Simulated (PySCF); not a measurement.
# C3H3BN2: the cost of one run

Computed with PySCF 2.14.0, with density-fitted response routines of our own, on a single molecule in the gas phase. Atoms count from 0, in the outputs and in this text.

### Step 1. Starting geometry

9 atoms, charge 0, multiplicity 1; geometry from: GFN2-xTB. The atoms were then displaced at random by about 0.01 Å, so the start is not that level's minimum.

Bonds of the start (Å): C0–B1 1.55, B1–C2 1.51, C2–N3 1.19, B1–C4 1.52, C4–N5 1.16, C0–H6 1.11, C0–H7 1.06, C0–H8 1.12.

### Step 2. Geometry optimisation at PBE0-D3(BJ)/def2-SVP

The job: settings as JSON, then the geometry in Å.

```
{"job": {"xc": "PBE0", "basis": "def2-SVP", "d3": "d3bj", "grid": 1, "shake": 0.01, "kind": "geom"}, "charge": 0, "multiplicity": 1}
C     -1.090690    -0.496420     0.139370
B      0.322390     0.110530    -0.049490
C      1.540390    -0.775890    -0.098320
N      2.515030    -1.455550    -0.129640
C      0.535230     1.608490    -0.193980
N      0.683640     2.753940    -0.285630
H     -1.766950    -0.118290    -0.652740
H     -1.134110    -1.551290     0.152410
H     -1.547110    -0.092670     1.084300
```

On the command line:

```console
OMP_NUM_THREADS=1 python probes_run.py task.json out
```

One launch serves the whole session: the jobs run in the order shown.

Q: Estimate the wall time and peak memory of this first job on 1 thread of Intel Xeon 6975P-C, shared host.

About 14 s, with a peak of 0.4 GiB.
